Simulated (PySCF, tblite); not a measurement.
# C₈H₂₈BO₅Si−, an ion with solvent molecules: infrared bands, interaction energy and NMR shifts, part 4 of 4

tblite 0.8.0 and PySCF 2.14.0. Atoms count from 0, parts from 1.

### Step 6. NMR shieldings: CAM-B3LYP/6-31G* in benzene

The job: settings as JSON, then the geometry in Å.

```
{"job": {"kind": "nmr", "xc": "CAM-B3LYP", "basis": "6-31G*", "pop": true, "solvent": "benzene", "scf": {"damp": 0.1}}, "charge": -1, "multiplicity": 1, "parts": [{"atoms": "0-18", "charge": -1, "multiplicity": 1}, {"atoms": "19-24", "charge": 0, "multiplicity": 1}, {"atoms": "25-30", "charge": 0, "multiplicity": 1}, {"atoms": "31-36", "charge": 0, "multiplicity": 1}, {"atoms": "37-42", "charge": 0, "multiplicity": 1}]}
C     -2.736720    -0.581090     0.828787
B     -1.182610    -1.077795     0.831395
C     -0.321947    -0.075380    -0.321297
Si    -0.246443     1.704781     0.260460
C      0.933407    -0.743963    -0.500239
C      1.983941    -0.585378     0.573811
O      1.188873    -1.467476    -1.483927
H     -2.838975     0.432149     1.221781
H     -3.198582    -0.584012    -0.159830
H     -3.346385    -1.229629     1.461025
H     -0.677991    -0.933201     1.917168
H     -1.069784    -2.231000     0.480712
H     -0.910500    -0.153428    -1.240108
H     -0.048116     1.898807     1.701801
H      0.879527     2.430202    -0.380338
H     -1.451980     2.443646    -0.142792
H      1.517368    -0.638068     1.552389
H      2.454151     0.392149     0.463952
H      2.746263    -1.357191     0.477873
C     -3.203782    -0.233540    -3.503962
O     -4.058193    -1.350528    -3.490107
H     -3.621651     0.481455    -4.214647
H     -2.190494    -0.498432    -3.822185
H     -3.151687     0.245385    -2.518726
H     -3.668462    -2.008250    -2.881877
C     -1.522465    -3.552830    -2.375319
O     -2.649655    -3.025059    -1.712639
H     -1.893004    -4.257294    -3.120526
H     -0.863833    -4.077803    -1.678486
H     -0.947233    -2.769704    -2.876303
H     -2.330555    -2.492762    -0.963721
C      3.808197    -2.034628    -3.327414
O      3.622995    -2.519378    -2.029710
H      4.735518    -2.464828    -3.711227
H      3.900724    -0.940150    -3.341662
H      2.984205    -2.318020    -3.991133
H      2.735391    -2.205395    -1.731023
C      0.717440     0.677221    -3.909276
O      0.234478    -0.632973    -3.860986
H      0.376068     1.116698    -4.848325
H      1.814896     0.705636    -3.886313
H      0.338927     1.284735    -3.077483
H      0.525891    -1.027820    -3.002659
```

Level: GIAO CAM-B3LYP/6-31G* NMR shielding, non-relativistic, IEF-PCM benzene.

Standard output:

```text
damping 0.10 in the first 6 cycles
final grid: 319256 points
cycle   1  E = -1011.4522490922  dE =  1.049e+00  |g| = 1.377e+00  |ddm| = 5.309e+00
cycle   2  E = -1011.4997543760  dE = -4.751e-02  |g| = 1.353e+00  |ddm| = 1.989e+00
cycle   3  E = -1011.5012324259  dE = -1.478e-03  |g| = 1.365e+00  |ddm| = 1.798e+00
cycle   4  E = -1011.3955128042  dE =  1.057e-01  |g| = 1.542e+00  |ddm| = 1.929e+00
cycle   5  E = -1011.3244094462  dE =  7.110e-02  |g| = 1.675e+00  |ddm| = 2.129e+00
cycle   6  E = -1010.4467053511  dE =  8.777e-01  |g| = 2.611e+00  |ddm| = 3.289e+00
cycle   7  E = -1009.7631917851  dE =  6.835e-01  |g| = 3.217e+00  |ddm| = 4.143e+00
cycle   8  E = -1011.8213934510  dE = -2.058e+00  |g| = 2.291e-01  |ddm| = 2.089e+00
cycle   9  E = -1011.8286036096  dE = -7.210e-03  |g| = 1.260e-01  |ddm| = 2.510e-01
cycle  10  E = -1011.8322775747  dE = -3.674e-03  |g| = 1.986e-02  |ddm| = 1.171e-01
cycle  11  E = -1011.8323499356  dE = -7.236e-05  |g| = 8.935e-03  |ddm| = 2.091e-02
cycle  12  E = -1011.8323645310  dE = -1.460e-05  |g| = 2.115e-03  |ddm| = 6.783e-03
cycle  13  E = -1011.8323655269  dE = -9.958e-07  |g| = 7.581e-04  |ddm| = 2.660e-03
cycle  14  E = -1011.8323656540  dE = -1.271e-07  |g| = 1.745e-04  |ddm| = 8.604e-04
cycle  15  E = -1011.8323656627  dE = -8.748e-09  |g| = 4.260e-05  |ddm| = 2.378e-04
cycle  16  E = -1011.8323656633  dE = -5.602e-10  |g| = 1.991e-05  |ddm| = 7.943e-05
converged SCF energy = -1011.8323656633

GIAO shielding tensors (ppm)
atom      isotropic    diamagn.    paramagn.     s11        s22        s33       span
  0 C      189.584     247.994     -58.410    183.264    189.501    195.985     12.721
  1 B      128.924     190.553     -61.628    115.535    125.509    145.728     30.194
  2 C      152.784     256.248    -103.463    109.036    156.703    192.614     83.577
  3 Si     456.904     885.565    -428.660    415.931    445.792    508.990     93.058
  4 C      -18.896     251.564    -270.460   -129.631    -50.489    123.433    253.063
  5 C      168.242     258.080     -89.838    150.143    158.530    196.052     45.909
  6 O      -71.457     396.641    -468.098   -332.835   -169.564    288.030    620.865
  7 H       32.422      32.761      -0.339     28.441     31.761     37.065      8.625
  8 H       32.676      33.996      -1.320     28.750     31.239     38.038      9.288
  9 H       32.583      31.185       1.397     28.753     29.490     39.504     10.751
 10 H       30.681      34.796      -4.115     27.893     31.254     32.896      5.003
 11 H       30.727      35.593      -4.866     29.365     30.375     32.440      3.075
 12 H       30.435      40.424      -9.989     27.264     29.914     34.127      6.863
 13 H       28.437      33.523      -5.086     25.737     26.437     33.138      7.401
 14 H       28.478      33.896      -5.418     25.247     27.105     33.084      7.837
 15 H       28.465      33.544      -5.079     25.239     26.954     33.203      7.964
 16 H       29.559      34.422      -4.863     24.976     31.549     32.152      7.176
 17 H       30.598      34.109      -3.511     27.107     30.810     33.878      6.771
 18 H       30.823      33.075      -2.251     26.226     31.005     35.240      9.014
 19 C      146.657     253.566    -106.909    122.027    129.716    188.226     66.199
 20 O      346.692     389.456     -42.764    304.174    324.058    411.844    107.670
 21 H       29.207      31.251      -2.044     25.349     28.656     33.615      8.267
 22 H       28.019      33.339      -5.320     23.841     25.082     35.135     11.294
 23 H       28.809      35.323      -6.514     25.951     27.019     33.457      7.506
 24 H       29.353      27.792       1.560     16.715     23.585     47.757     31.042
 25 C      146.203     246.834    -100.631    120.533    129.776    188.301     67.768
 26 O      335.088     394.778     -59.690    294.103    317.083    394.078     99.975
 27 H       29.022      28.965       0.057     25.265     27.358     34.445      9.180
 28 H       28.776      30.885      -2.109     25.957     26.894     33.476      7.519
 29 H       28.387      32.704      -4.317     23.882     27.476     33.804      9.922
 30 H       30.126      32.511      -2.385     19.387     24.795     46.197     26.810
 31 C      147.338     242.233     -94.895    121.825    130.462    189.726     67.901
 32 O      340.870     401.711     -60.841    292.423    324.694    405.494    113.071
 33 H       29.070      28.311       0.759     25.271     27.215     34.723      9.452
 34 H       28.883      30.269      -1.386     25.718     27.434     33.498      7.780
 35 H       28.670      28.696      -0.026     25.014     27.895     33.100      8.086
 36 H       27.344      30.831      -3.487     14.550     21.095     46.386     31.837
 37 C      147.056     247.939    -100.883    121.484    131.264    188.419     66.935
 38 O      333.854     399.347     -65.493    282.462    321.706    397.394    114.931
 39 H       29.082      30.674      -1.592     25.652     26.787     34.807      9.154
 40 H       29.000      31.977      -2.977     25.190     27.558     34.253      9.063
 41 H       29.039      34.391      -5.352     24.570     29.382     33.165      8.595
 42 H       27.420      33.116      -5.696     17.970     19.814     44.477     26.507

== part 1 alone, relaxed ==
damping 0.10 in the first 6 cycles
final grid: 143640 points
cycle   1  E = -548.9344267730  dE =  5.791e-01  |g| = 9.049e-01  |ddm| = 3.679e+00
cycle   2  E = -548.9132633800  dE =  2.116e-02  |g| = 1.056e+00  |ddm| = 1.769e+00
cycle   3  E = -548.8577246948  dE =  5.554e-02  |g| = 1.206e+00  |ddm| = 1.682e+00
cycle   4  E = -548.6100067200  dE =  2.477e-01  |g| = 1.632e+00  |ddm| = 2.233e+00
cycle   5  E = -548.4524004473  dE =  1.576e-01  |g| = 1.881e+00  |ddm| = 2.620e+00
cycle   6  E = -546.8230063721  dE =  1.629e+00  |g| = 3.193e+00  |ddm| = 5.762e+00
cycle   7  E = -545.9445484204  dE =  8.785e-01  |g| = 3.754e+00  |ddm| = 6.735e+00
cycle   8  E = -549.0895671673  dE = -3.145e+00  |g| = 4.019e-01  |ddm| = 2.902e+00
cycle   9  E = -549.1115094611  dE = -2.194e-02  |g| = 2.136e-01  |ddm| = 4.201e-01
cycle  10  E = -549.1228938706  dE = -1.138e-02  |g| = 3.574e-02  |ddm| = 2.054e-01
cycle  11  E = -549.1231812402  dE = -2.874e-04  |g| = 8.821e-03  |ddm| = 3.894e-02
cycle  12  E = -549.1232035366  dE = -2.230e-05  |g| = 3.368e-03  |ddm| = 1.246e-02
cycle  13  E = -549.1232061062  dE = -2.570e-06  |g| = 1.492e-03  |ddm| = 4.713e-03
cycle  14  E = -549.1232065960  dE = -4.899e-07  |g| = 4.684e-04  |ddm| = 2.365e-03
cycle  15  E = -549.1232066486  dE = -5.255e-08  |g| = 7.713e-05  |ddm| = 9.617e-04
cycle  16  E = -549.1232066500  dE = -1.424e-09  |g| = 1.765e-05  |ddm| = 7.898e-05
cycle  17  E = -549.1232066501  dE = -1.323e-10  |g| = 6.095e-06  |ddm| = 2.978e-05
converged SCF energy = -549.1232066501

GIAO shielding tensors (ppm)
atom      isotropic    diamagn.    paramagn.     s11        s22        s33       span
  0 C      188.167     245.613     -57.446    182.142    189.290    193.069     10.927
  1 B      132.181     187.279     -55.099    121.055    129.780    145.707     24.652
  2 C      157.176     248.205     -91.029    116.288    154.314    200.926     84.638
  3 Si     460.028     882.350    -422.322    413.366    447.947    518.770    105.403
  4 C       -8.572     242.839    -251.411   -102.686    -40.029    117.000    219.685
  5 C      167.359     254.953     -87.594    145.993    160.295    195.788     49.795
  6 O     -168.612     397.865    -566.477   -568.482   -249.511    312.156    880.638
  7 H       32.661      31.710       0.950     28.673     32.684     36.625      7.951
  8 H       32.924      31.658       1.266     29.450     31.184     38.138      8.688
  9 H       32.732      30.645       2.087     29.169     29.714     39.313     10.144
 10 H       30.840      33.035      -2.194     28.078     31.809     32.634      4.556
 11 H       30.832      32.281      -1.449     28.234     30.991     33.272      5.039
 12 H       31.222      32.761      -1.538     28.964     30.175     34.529      5.565
 13 H       28.558      31.730      -3.172     26.158     26.934     32.583      6.425
 14 H       28.541      30.846      -2.305     25.580     26.328     33.715      8.135
 15 H       28.543      31.218      -2.675     25.207     27.076     33.346      8.139
 16 H       29.617      32.195      -2.578     25.372     31.143     32.337      6.965
 17 H       30.832      31.191      -0.359     26.870     31.754     33.873      7.003
 18 H       31.434      30.531       0.903     28.491     29.637     36.175      7.684

== part 2 alone, relaxed ==
damping 0.10 in the first 6 cycles
final grid: 43904 points
cycle   1  E = -115.5986834245  dE =  7.668e-02  |g| = 5.762e-01  |ddm| = 1.920e+00
cycle   2  E = -115.6092330985  dE = -1.055e-02  |g| = 5.423e-01  |ddm| = 7.160e-01
cycle   3  E = -115.6144974125  dE = -5.264e-03  |g| = 5.164e-01  |ddm| = 6.306e-01
cycle   4  E = -115.6172119632  dE = -2.715e-03  |g| = 4.978e-01  |ddm| = 6.067e-01
cycle   5  E = -115.6211944174  dE = -3.982e-03  |g| = 4.777e-01  |ddm| = 5.812e-01
cycle   6  E = -115.6041429042  dE =  1.705e-02  |g| = 5.662e-01  |ddm| = 6.245e-01
cycle   7  E = -115.5842128239  dE =  1.993e-02  |g| = 6.631e-01  |ddm| = 7.252e-01
cycle   8  E = -115.6609063347  dE = -7.669e-02  |g| = 4.169e-03  |ddm| = 3.764e-01
cycle   9  E = -115.6609109311  dE = -4.596e-06  |g| = 9.998e-04  |ddm| = 5.269e-03
cycle  10  E = -115.6609111886  dE = -2.575e-07  |g| = 4.039e-04  |ddm| = 1.453e-03
cycle  11  E = -115.6609112375  dE = -4.891e-08  |g| = 5.737e-05  |ddm| = 5.261e-04
cycle  12  E = -115.6609112391  dE = -1.663e-09  |g| = 8.251e-06  |ddm| = 1.610e-04
cycle  13  E = -115.6609112392  dE = -3.129e-11  |g| = 1.368e-06  |ddm| = 2.040e-05
converged SCF energy = -115.6609112392

GIAO shielding tensors (ppm)
atom      isotropic    diamagn.    paramagn.     s11        s22        s33       span
  0 C      145.118     243.855     -98.737    117.998    127.322    190.034     72.035
  1 O      334.045     387.066     -53.020    285.591    314.576    401.969    116.378
  2 H       28.748      28.771      -0.023     25.659     26.961     33.623      7.964
  3 H       28.673      28.937      -0.264     24.903     27.196     33.921      9.018
  4 H       28.671      28.937      -0.266     24.891     27.197     33.925      9.034
  5 H       32.616      28.533       4.083     23.568     29.759     44.522     20.954
```

Run time: 8.5 min. Hardware: 1 thread of Intel Xeon Platinum 8488C, shared host; peak memory 3 GiB.

In short: σ C4 -18.9, C25 146.2, C19 146.7, C37 147.1, H36 27.34, H42 27.42 ppm.

### Step 7. Side by side: NMR shifts

Isotropic shieldings (ppm) of some atoms, chosen among heavy atoms and hydrogens apart, with basis size and wall time:

```
                        run     C4    C19    C31    H36    H42    Si3      O6  functions     time
              PBE0/pcSseg-1  -41.4  133.5  134.6  25.42  25.55  422.4  -127.0        402   12 min
CAM-B3LYP/6-31G* in benzene  -18.9  146.7  147.3  27.34  27.42  456.9   -71.5        270  8.5 min
```

### Step 8. Results

The summary covers parts 1 to 4.

```
                                               quantity                                                                                            value
                              binding energy (GFN2-xTB)                                     -42.30 kcal/mol (rough: tight binding is poor for bare ions)
              strongest single infrared mode (GFN2-xTB)                                                                                        3090 cm⁻¹
interaction energy, counterpoise (PBE0-D3(BJ)/def2-SVP)                                                                                  -47.45 kcal/mol
                                    superposition error                                                                                   16.67 kcal/mol
                      binding energy (with deformation)                                                                                  -44.61 kcal/mol
        ΔG of binding, 298 K, 1 atm (xTB thermal terms)                                                                                    +3.9 kcal/mol
                 13C shifts against TMS (PBE0/pcSseg-1)                                               228.3, 53.4, 53.2, 52.3, 52.0, 46.6, 28.1, 5.6 ppm
                  1H shifts against TMS (PBE0/pcSseg-1)  6.30, 6.16, 4.75, 4.18, 4.01, 3.92, 3.88, 3.86, 3.81, 3.71, 3.68, 3.65, 3.49, 3.44 ppm and more
            11B shifts against BF3·OEt2 (PBE0/pcSseg-1)                                                                                        -18.4 ppm
                29Si shifts against TMS (PBE0/pcSseg-1)                                                                                        -73.3 ppm
                 17O shifts against H2O (PBE0/pcSseg-1)                                                                  463.0, 9.7, 4.1, -0.5, -8.2 ppm
                        largest proton shift on binding                                                                                   H36, +6.61 ppm
                           range of the shielding of O6                                                                              -127.0 to -71.5 ppm
```

At its xTB geometry the search ends with the contact H42···O6 (hydrogen bond, 1.71 Å); 3 starts can't prove it the lowest minimum. Further contacts there: H36···O6 (hydrogen bond, 1.73 Å), H24···O26 (hydrogen bond, 1.85 Å). At GFN2-xTB the lowest mode is imaginary (21i cm⁻¹), so the geometry is not a minimum there. The attractive terms split as electrostatic 51 %, orbital 40 %, dispersion 9 %, against 39.80 kcal/mol of Pauli repulsion. The terms sum to the uncorrected energy, so the orbital term holds the superposition error. The superposition error is 35 % of the corrected value, so this basis is small for the task. With harmonic xTB thermal terms the free energy of binding in the gas phase is about +3.9 kcal/mol; soft modes make that rough, and the xTB geometry has an imaginary mode. The geometry is that of tight binding, not a minimum at this level, so the binding values are rough. At PBE0/pcSseg-1: The largest span, 686 ppm, is at O6, where the paramagnetic term is -535 ppm. On binding (GIAO PBE0/pcSseg-1 NMR shielding, non-relativistic, gas phase), H36 moves most among the protons, 6.61 ppm downfield. Across the 2 runs the shielding of O6 moves most, between -127.0 (PBE0/pcSseg-1) and -71.5 ppm (CAM-B3LYP/6-31G* in benzene).
